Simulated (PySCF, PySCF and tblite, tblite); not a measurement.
# C₅H₆F₂: a scan of ring puckering, part 3 of 4

PySCF and tblite. Atoms count from 0. Earlier steps stand in the parts before.

## Step 14: Shieldings, coordinate held at 13.6: BP86/pcSseg-1

What the job is given:

```
{"job": {"kind": "nmr", "xc": "BP86", "basis": "pcSseg-1", "every": 1, "pop": false}, "charge": 0, "multiplicity": 1}
C      1.882620     0.275737     0.074248
C      0.443951    -0.057851     0.114645
C     -0.319932    -1.097076     0.466543
C     -1.632128    -0.399954     0.194458
C     -0.744675     0.631629    -0.534489
F     -0.970607     1.947491    -0.271993
F     -0.777928     0.527921    -1.886488
H      2.224347     0.326610    -0.959797
H      2.459376    -0.473900     0.609674
H      2.048112     1.253229     0.526115
H     -0.117578    -2.038487     0.940247
H     -2.115065     0.009987     1.077405
H     -2.362736    -0.908190    -0.434417
```

The log of the run:

```text
coarse grid: 11328 points
cycle   1  E = -393.5490544602  dE =  8.835e-01  |g| = 7.869e-01  |ddm| = 3.362e+00
cycle   2  E = -393.3607513305  dE =  1.883e-01  |g| = 1.332e+00  |ddm| = 1.419e+00
cycle   3  E = -393.6612699478  dE = -3.005e-01  |g| = 1.406e-01  |ddm| = 8.986e-01
cycle   4  E = -393.6652303000  dE = -3.960e-03  |g| = 4.633e-02  |ddm| = 1.630e-01
cycle   5  E = -393.6656590102  dE = -4.287e-04  |g| = 1.473e-02  |ddm| = 5.539e-02
cycle   6  E = -393.6656958748  dE = -3.686e-05  |g| = 6.739e-03  |ddm| = 1.682e-02
cycle   7  E = -393.6657051464  dE = -9.272e-06  |g| = 3.053e-03  |ddm| = 8.102e-03
final grid: 111480 points
cycle   8  E = -393.7408765422  dE = -4.904e-05  |g| = 9.495e-03  |ddm| = 3.996e-02
cycle   9  E = -393.7407659163  dE =  1.106e-04  |g| = 2.281e-02  |ddm| = 2.912e-02
cycle  10  E = -393.7408969014  dE = -1.310e-04  |g| = 2.966e-03  |ddm| = 2.182e-02
cycle  11  E = -393.7408991766  dE = -2.275e-06  |g| = 4.809e-04  |ddm| = 2.939e-03
cycle  12  E = -393.7408991988  dE = -2.221e-08  |g| = 2.254e-04  |ddm| = 4.970e-04
cycle  13  E = -393.7408992066  dE = -7.801e-09  |g| = 3.148e-05  |ddm| = 1.391e-04
cycle  14  E = -393.7408992068  dE = -1.846e-10  |g| = 1.512e-05  |ddm| = 4.874e-05
converged SCF energy = -393.7408992068

GIAO shielding tensors (ppm)
atom      isotropic    diamagn.    paramagn.     s11        s22        s33       span
  0 C      168.245     246.692     -78.447    154.333    166.571    183.830     29.497
  1 C       25.132     261.070    -235.938    -77.744     32.616    120.524    198.268
  2 C       42.781     252.239    -209.458    -69.890     44.277    153.956    223.846
  3 C      133.426     254.137    -120.712    120.387    130.497    149.393     29.006
  4 C       53.661     241.670    -188.009     36.411     44.694     79.878     43.468
  5 F      274.478     473.684    -199.206    193.006    310.415    320.013    127.007
  6 F      291.469     474.698    -183.228    147.426    323.882    403.100    255.674
  7 H       29.637      28.300       1.338     25.483     28.249     35.180      9.697
  8 H       29.790      28.532       1.259     26.036     28.345     34.990      8.954
  9 H       29.707      28.415       1.293     25.639     28.399     35.084      9.445
 10 H       25.295      32.882      -7.587     23.237     25.449     27.199      3.963
 11 H       28.658      30.221      -1.563     26.298     27.374     32.302      6.003
 12 H       28.788      29.255      -0.466     25.849     27.174     33.342      7.493
```

It took 18 s on 1 thread of INTEL XEON PLATINUM 8581C at 2.30GHz, shared host; peak memory 0.59 GiB.

In short: HOMO -6.57 eV, LUMO -1.38 eV; dipole 2.29 D.

## Step 15: Shieldings, coordinate held at 26.3: BP86/pcSseg-1

What the job is given:

```
{"job": {"kind": "nmr", "xc": "BP86", "basis": "pcSseg-1", "every": 1, "pop": false}, "charge": 0, "multiplicity": 1}
C      1.871803     0.306623     0.140129
C      0.436442    -0.040692     0.146378
C     -0.319802    -1.135901     0.307370
C     -1.621387    -0.363973     0.244777
C     -0.757808     0.603296    -0.582714
F     -0.995856     1.942047    -0.472315
F     -0.774798     0.351834    -1.910608
H      2.234785     0.387504    -0.884859
H      2.444652    -0.452068     0.667155
H      2.020179     1.273030     0.620181
H     -0.119200    -2.119752     0.689887
H     -1.928439     0.056667     1.195673
H     -2.475532    -0.803283    -0.273718
```

The log of the run:

```text
coarse grid: 11328 points
cycle   1  E = -393.5333276134  dE =  8.939e-01  |g| = 7.891e-01  |ddm| = 3.312e+00
cycle   2  E = -393.3402363693  dE =  1.931e-01  |g| = 1.345e+00  |ddm| = 1.389e+00
cycle   3  E = -393.6456428813  dE = -3.054e-01  |g| = 1.410e-01  |ddm| = 8.662e-01
cycle   4  E = -393.6496820973  dE = -4.039e-03  |g| = 4.553e-02  |ddm| = 1.759e-01
cycle   5  E = -393.6500954720  dE = -4.134e-04  |g| = 1.387e-02  |ddm| = 5.893e-02
cycle   6  E = -393.6501314760  dE = -3.600e-05  |g| = 5.713e-03  |ddm| = 1.677e-02
cycle   7  E = -393.6501362807  dE = -4.805e-06  |g| = 3.280e-03  |ddm| = 7.169e-03
cycle   8  E = -393.6501391056  dE = -2.825e-06  |g| = 2.631e-04  |ddm| = 3.365e-03
final grid: 111480 points
cycle   9  E = -393.7255498351  dE = -6.375e-05  |g| = 5.022e-03  |ddm| = 3.799e-02
cycle  10  E = -393.7255415056  dE =  8.330e-06  |g| = 7.775e-03  |ddm| = 1.252e-02
cycle  11  E = -393.7255560062  dE = -1.450e-05  |g| = 1.272e-03  |ddm| = 7.865e-03
cycle  12  E = -393.7255562176  dE = -2.115e-07  |g| = 3.649e-04  |ddm| = 1.311e-03
cycle  13  E = -393.7255562318  dE = -1.413e-08  |g| = 2.473e-04  |ddm| = 4.701e-04
cycle  14  E = -393.7255562468  dE = -1.503e-08  |g| = 2.667e-05  |ddm| = 2.311e-04
cycle  15  E = -393.7255562469  dE = -1.427e-10  |g| = 1.512e-05  |ddm| = 4.307e-05
converged SCF energy = -393.7255562469

GIAO shielding tensors (ppm)
atom      isotropic    diamagn.    paramagn.     s11        s22        s33       span
  0 C      167.365     246.977     -79.612    153.000    165.382    183.713     30.712
  1 C       18.071     260.191    -242.120    -84.861     20.118    118.957    203.819
  2 C       41.770     253.321    -211.552    -73.383     43.770    154.922    228.306
  3 C      134.741     252.900    -118.159    121.016    136.017    147.191     26.175
  4 C       55.286     241.324    -186.038     37.638     46.049     82.172     44.534
  5 F      264.648     473.347    -208.699    195.575    280.336    318.033    122.458
  6 F      278.857     474.709    -195.852    107.029    320.313    409.228    302.199
  7 H       29.515      28.377       1.138     25.394     28.108     35.044      9.651
  8 H       29.689      28.488       1.200     25.924     28.301     34.841      8.917
  9 H       29.655      28.498       1.158     25.742     28.321     34.903      9.161
 10 H       25.229      32.626      -7.397     22.999     25.331     27.357      4.359
 11 H       28.701      30.577      -1.876     25.632     28.021     32.448      6.816
 12 H       28.858      29.359      -0.500     25.777     26.973     33.826      8.049
```

Wall time 18 s (1 thread of INTEL XEON PLATINUM 8581C at 2.30GHz, shared host); peak memory 0.58 GiB.

Key values: HOMO -6.45 eV, LUMO -1.61 eV; dipole 2.39 D.

## Step 16: Couplings, coordinate held at -32.3: B3LYP/pcJ-1+6-31G*

What the job is given:

```
{"job": {"kind": "j", "xc": "B3LYP", "basis": {"default": "6-31G*", "H": "pcJ-1", "F": "pcJ-1"}, "nuclei": ["H", "F"], "every": 2, "pop": false}, "charge": 0, "multiplicity": 1}
C      1.895938     0.112572    -0.138682
C      0.447806    -0.137943     0.007866
C     -0.379562    -0.707871     0.897924
C     -1.589369    -0.522911     0.000536
C     -0.787940     0.720944    -0.404270
F     -0.984821     1.794708     0.387425
F     -0.914243     1.195867    -1.679402
H      2.176277     0.061830    -1.190138
H      2.464988    -0.624306     0.423229
H      2.143881     1.111316     0.222485
H     -0.223197    -1.407543     1.699829
H     -2.565988    -0.336163     0.454004
H     -1.668729    -1.255170    -0.793466
```

The log of the run:

```text
coarse grid: 11328 points
cycle   1  E = -393.6746224815  dE =  1.033e+00  |g| = 7.635e-01  |ddm| = 3.211e+00
cycle   2  E = -393.5846890672  dE =  8.993e-02  |g| = 1.107e+00  |ddm| = 1.070e+00
cycle   3  E = -393.7760830833  dE = -1.914e-01  |g| = 8.832e-02  |ddm| = 6.269e-01
cycle   4  E = -393.7776256539  dE = -1.543e-03  |g| = 3.553e-02  |ddm| = 1.265e-01
cycle   5  E = -393.7779046072  dE = -2.790e-04  |g| = 7.911e-03  |ddm| = 3.900e-02
cycle   6  E = -393.7779167645  dE = -1.216e-05  |g| = 2.973e-03  |ddm| = 9.000e-03
cycle   7  E = -393.7779182435  dE = -1.479e-06  |g| = 1.272e-03  |ddm| = 3.281e-03
final grid: 111480 points
cycle   8  E = -393.7583583893  dE = -9.382e-05  |g| = 8.389e-03  |ddm| = 2.131e-02
cycle   9  E = -393.7583423548  dE =  1.603e-05  |g| = 1.249e-02  |ddm| = 1.659e-02
cycle  10  E = -393.7583725218  dE = -3.017e-05  |g| = 1.555e-03  |ddm| = 1.029e-02
cycle  11  E = -393.7583730632  dE = -5.415e-07  |g| = 5.231e-04  |ddm| = 1.790e-03
cycle  12  E = -393.7583731209  dE = -5.771e-08  |g| = 2.240e-04  |ddm| = 5.830e-04
cycle  13  E = -393.7583731310  dE = -1.008e-08  |g| = 2.138e-05  |ddm| = 1.662e-04
cycle  14  E = -393.7583731311  dE = -9.209e-11  |g| = 8.903e-06  |ddm| = 2.774e-05
converged SCF energy = -393.7583731311

Indirect spin-spin couplings (Hz)
  i      j    bonds     total        FC       PSO       DSO        SD
  5 F    6 F    2    110.604    43.416     3.625    -0.363    63.926
  5 F    7 H    4     -2.589    -2.507     0.813    -0.896     0.000
  5 F    9 H    4     -3.472    -3.210    -0.554     0.489    -0.196
  5 F   10 H    4     -2.184    -3.699     2.552    -1.238     0.201
  5 F   11 H    3      0.561     1.125    -0.464     0.124    -0.224
  5 F   12 H    3      3.910     5.143     0.786    -2.064     0.045
  6 F    7 H    4      0.705     0.647    -0.174     0.335    -0.103
  6 F    8 H    4      0.316     0.434     1.083    -1.233     0.033
  6 F   10 H    4     32.446    33.964     0.262    -1.881     0.101
  6 F   11 H    3     -0.368    -1.228     1.581    -1.038     0.316
  6 F   12 H    3     -2.270    -3.435     1.446     0.051    -0.332
  7 H    8 H    2    -13.947   -13.400     2.186    -2.733         -
  7 H    9 H    2    -21.620   -21.191     2.052    -2.481         -
  7 H   10 H    4     -2.378    -1.862     0.997    -1.513         -
  7 H   12 H    5      5.046     5.179     0.232    -0.365         -
  8 H    9 H    2    -14.619   -14.094     2.142    -2.667         -
  8 H   10 H    4     -0.164    -0.175    -0.290     0.301         -
  8 H   11 H    5     -0.592    -0.163     0.944    -1.372         -
  9 H   10 H    4     -3.709    -3.321     0.704    -1.091         -
  9 H   11 H    5      1.083     1.494     0.953    -1.364         -
  9 H   12 H    5      7.260     7.699     0.974    -1.413         -
 10 H   11 H    3     -0.547    -0.197     0.793    -1.143         -
 10 H   12 H    3      1.299     1.809     0.951    -1.461         -
 11 H   12 H    2     -7.397    -6.938     1.849    -2.307         -
```

Wall time 21 s (1 thread of INTEL XEON PLATINUM 8581C at 2.30GHz, shared host); peak memory 0.85 GiB.

Key values: HOMO -7.06 eV, LUMO -0.60 eV; dipole 2.72 D.

## Step 17: Couplings, coordinate held at -6.9: B3LYP/pcJ-1+6-31G*

What the job is given:

```
{"job": {"kind": "j", "xc": "B3LYP", "basis": {"default": "6-31G*", "H": "pcJ-1", "F": "pcJ-1"}, "nuclei": ["H", "F"], "every": 2, "pop": false}, "charge": 0, "multiplicity": 1}
C      1.894280     0.211512    -0.026969
C      0.450372    -0.087208     0.070284
C     -0.336593    -0.958517     0.707044
C     -1.628637    -0.454076     0.110653
C     -0.743688     0.665742    -0.482194
F     -0.952533     1.895097     0.054977
F     -0.815057     0.847141    -1.827702
H      2.199405     0.228184    -1.072966
H      2.472708    -0.537888     0.506827
H      2.099168     1.195945     0.394177
H     -0.145777    -1.792513     1.354496
H     -2.393770    -0.105856     0.803386
H     -2.071322    -1.097547    -0.646628
```

The log of the run:

```text
coarse grid: 11328 points
cycle   1  E = -393.7087254104  dE =  1.012e+00  |g| = 7.591e-01  |ddm| = 3.278e+00
cycle   2  E = -393.6243099170  dE =  8.442e-02  |g| = 1.088e+00  |ddm| = 1.112e+00
cycle   3  E = -393.8094175517  dE = -1.851e-01  |g| = 9.033e-02  |ddm| = 6.490e-01
cycle   4  E = -393.8110045965  dE = -1.587e-03  |g| = 3.661e-02  |ddm| = 1.144e-01
cycle   5  E = -393.8112965141  dE = -2.919e-04  |g| = 9.318e-03  |ddm| = 3.758e-02
cycle   6  E = -393.8113136038  dE = -1.709e-05  |g| = 3.832e-03  |ddm| = 1.022e-02
cycle   7  E = -393.8113170210  dE = -3.417e-06  |g| = 1.159e-03  |ddm| = 4.210e-03
final grid: 111480 points
cycle   8  E = -393.7912984047  dE = -9.460e-05  |g| = 8.694e-03  |ddm| = 2.417e-02
cycle   9  E = -393.7912835853  dE =  1.482e-05  |g| = 1.272e-02  |ddm| = 1.551e-02
cycle  10  E = -393.7913131427  dE = -2.956e-05  |g| = 1.132e-03  |ddm| = 9.332e-03
cycle  11  E = -393.7913133940  dE = -2.513e-07  |g| = 3.914e-04  |ddm| = 1.241e-03
cycle  12  E = -393.7913134237  dE = -2.974e-08  |g| = 2.094e-04  |ddm| = 4.773e-04
cycle  13  E = -393.7913134338  dE = -1.003e-08  |g| = 1.987e-05  |ddm| = 1.708e-04
cycle  14  E = -393.7913134339  dE = -8.504e-11  |g| = 7.484e-06  |ddm| = 2.661e-05
converged SCF energy = -393.7913134339

Indirect spin-spin couplings (Hz)
  i      j    bonds     total        FC       PSO       DSO        SD
  5 F    6 F    2    167.723    46.268    49.690    -0.381    72.146
  5 F    7 H    4     -2.443    -2.268     0.608    -0.674    -0.110
  5 F    8 H    4     -0.435    -0.016     0.846    -1.167    -0.098
  5 F    9 H    4     -3.067    -3.079    -0.416     0.541    -0.112
  5 F   10 H    4      8.001     6.657     2.039    -1.540     0.845
  5 F   11 H    3      4.801     4.535     0.213     0.385    -0.332
  5 F   12 H    3      3.220     3.192     1.466    -1.719     0.281
  6 F    7 H    4     -1.567    -1.678    -0.305     0.516    -0.100
  6 F    8 H    4     -0.273     0.004     0.977    -1.197    -0.058
  6 F    9 H    4     -1.679    -1.595     0.590    -0.548    -0.126
  6 F   10 H    4     17.446    17.212     1.259    -1.696     0.671
  6 F   11 H    3      0.551     0.046     1.601    -1.452     0.355
  6 F   12 H    3      3.103     2.437     0.728     0.351    -0.413
  7 H    8 H    2    -14.053   -13.518     2.161    -2.696         -
  7 H    9 H    2    -20.333   -19.931     2.054    -2.456         -
  7 H   10 H    4     -3.298    -2.813     0.897    -1.382         -
  7 H   11 H    5      2.727     3.201     1.044    -1.519         -
  7 H   12 H    5      4.844     5.115     0.561    -0.833         -
  8 H    9 H    2    -14.259   -13.728     2.154    -2.685         -
  8 H   11 H    5     -0.386     0.018     0.861    -1.265         -
  8 H   12 H    5     -0.196     0.169     0.761    -1.126         -
  9 H   10 H    4     -3.698    -3.250     0.813    -1.260         -
  9 H   11 H    5      4.093     4.431     0.733    -1.070         -
  9 H   12 H    5      4.656     5.129     1.030    -1.503         -
 10 H   11 H    3      0.952     1.346     0.860    -1.253         -
 10 H   12 H    3      1.406     1.834     0.894    -1.322         -
 11 H   12 H    2    -13.780   -13.357     1.835    -2.259         -
```

Run time: 21 s. Hardware: 1 thread of INTEL XEON PLATINUM 8581C at 2.30GHz, shared host; peak memory 0.81 GiB.

In short: HOMO -7.28 eV, LUMO -0.12 eV; dipole 2.56 D.

## Step 18: Couplings, coordinate held at 20.1: B3LYP/pcJ-1+6-31G*

What the job is given:

```
{"job": {"kind": "j", "xc": "B3LYP", "basis": {"default": "6-31G*", "H": "pcJ-1", "F": "pcJ-1"}, "nuclei": ["H", "F"], "every": 2, "pop": false}, "charge": 0, "multiplicity": 1}
C      1.876490     0.292544     0.108543
C      0.439456    -0.049283     0.130511
C     -0.320003    -1.122020     0.385381
C     -1.628774    -0.382492     0.219380
C     -0.749696     0.616949    -0.558271
F     -0.982019     1.946600    -0.377585
F     -0.772477     0.431623    -1.900056
H      2.229746     0.360265    -0.920793
H      2.452075    -0.462189     0.638181
H      2.032781     1.264045     0.576212
H     -0.117529    -2.086787     0.811160
H     -2.020227     0.035227     1.141914
H     -2.427549    -0.853599    -0.354452
```

The log of the run:

```text
coarse grid: 11328 points
cycle   1  E = -393.6974936537  dE =  1.022e+00  |g| = 7.602e-01  |ddm| = 3.230e+00
cycle   2  E = -393.6116975938  dE =  8.580e-02  |g| = 1.093e+00  |ddm| = 1.082e+00
cycle   3  E = -393.7982581937  dE = -1.866e-01  |g| = 8.947e-02  |ddm| = 6.335e-01
cycle   4  E = -393.7998207168  dE = -1.563e-03  |g| = 3.632e-02  |ddm| = 1.258e-01
cycle   5  E = -393.8001081645  dE = -2.874e-04  |g| = 9.324e-03  |ddm| = 3.919e-02
cycle   6  E = -393.8001250759  dE = -1.691e-05  |g| = 3.886e-03  |ddm| = 1.071e-02
cycle   7  E = -393.8001284947  dE = -3.419e-06  |g| = 1.260e-03  |ddm| = 4.333e-03
final grid: 111480 points
cycle   8  E = -393.7807323262  dE = -9.487e-05  |g| = 8.578e-03  |ddm| = 2.231e-02
cycle   9  E = -393.7807166269  dE =  1.570e-05  |g| = 1.273e-02  |ddm| = 1.618e-02
cycle  10  E = -393.7807468195  dE = -3.019e-05  |g| = 1.275e-03  |ddm| = 9.919e-03
cycle  11  E = -393.7807471551  dE = -3.356e-07  |g| = 4.725e-04  |ddm| = 1.480e-03
cycle  12  E = -393.7807472025  dE = -4.741e-08  |g| = 2.160e-04  |ddm| = 5.513e-04
cycle  13  E = -393.7807472126  dE = -1.008e-08  |g| = 2.077e-05  |ddm| = 1.678e-04
cycle  14  E = -393.7807472127  dE = -8.617e-11  |g| = 8.493e-06  |ddm| = 2.718e-05
converged SCF energy = -393.7807472127

Indirect spin-spin couplings (Hz)
  i      j    bonds     total        FC       PSO       DSO        SD
  5 F    6 F    2    145.462    43.739    33.177    -0.375    68.921
  5 F    7 H    4     -0.858    -0.878     0.560    -0.401    -0.139
  5 F    9 H    4     -0.435    -0.567    -0.207     0.433    -0.094
  5 F   10 H    4     25.785    26.640     0.584    -1.809     0.370
  5 F   11 H    3      0.408    -0.556     1.153     0.213    -0.401
  5 F   12 H    3     -0.624    -1.383     1.626    -1.208     0.341
  6 F    7 H    4     -4.206    -4.088    -0.503     0.533    -0.148
  6 F    8 H    4     -0.321     0.199     0.703    -1.118    -0.105
  6 F    9 H    4     -3.082    -2.909     0.701    -0.810    -0.064
  6 F   10 H    4      0.796    -0.948     2.458    -1.377     0.664
  6 F   11 H    3      5.219     5.813     1.199    -1.928     0.135
  6 F   12 H    3      3.815     3.967    -0.182     0.282    -0.252
  7 H    8 H    2    -14.415   -13.888     2.145    -2.672         -
  7 H    9 H    2    -20.833   -20.421     2.049    -2.461         -
  7 H   10 H    4     -3.872    -3.456     0.756    -1.171         -
  7 H   11 H    5      6.210     6.667     1.005    -1.462         -
  7 H   12 H    5      2.695     3.078     0.872    -1.255         -
  8 H    9 H    2    -13.940   -13.397     2.176    -2.720         -
  8 H   12 H    5     -0.519    -0.096     0.920    -1.342         -
  9 H   10 H    4     -2.929    -2.428     0.955    -1.457         -
  9 H   11 H    5      5.182     5.379     0.381    -0.578         -
  9 H   12 H    5      1.242     1.708     1.039    -1.505         -
 10 H   11 H    3      1.564     2.035     0.924    -1.395         -
 10 H   12 H    3      0.280     0.651     0.830    -1.201         -
 11 H   12 H    2    -11.260   -10.820     1.839    -2.280         -
```

Run time: 21 s. Hardware: 1 thread of INTEL XEON PLATINUM 8581C at 2.30GHz, shared host; peak memory 0.8 GiB.

In short: HOMO -7.19 eV, LUMO -0.30 eV; dipole 2.63 D.

[end of part 3 of 4]

Hardware used for the timed runs behind this: one thread of Intel Xeon Platinum 8581C. The machines were shared with other jobs.
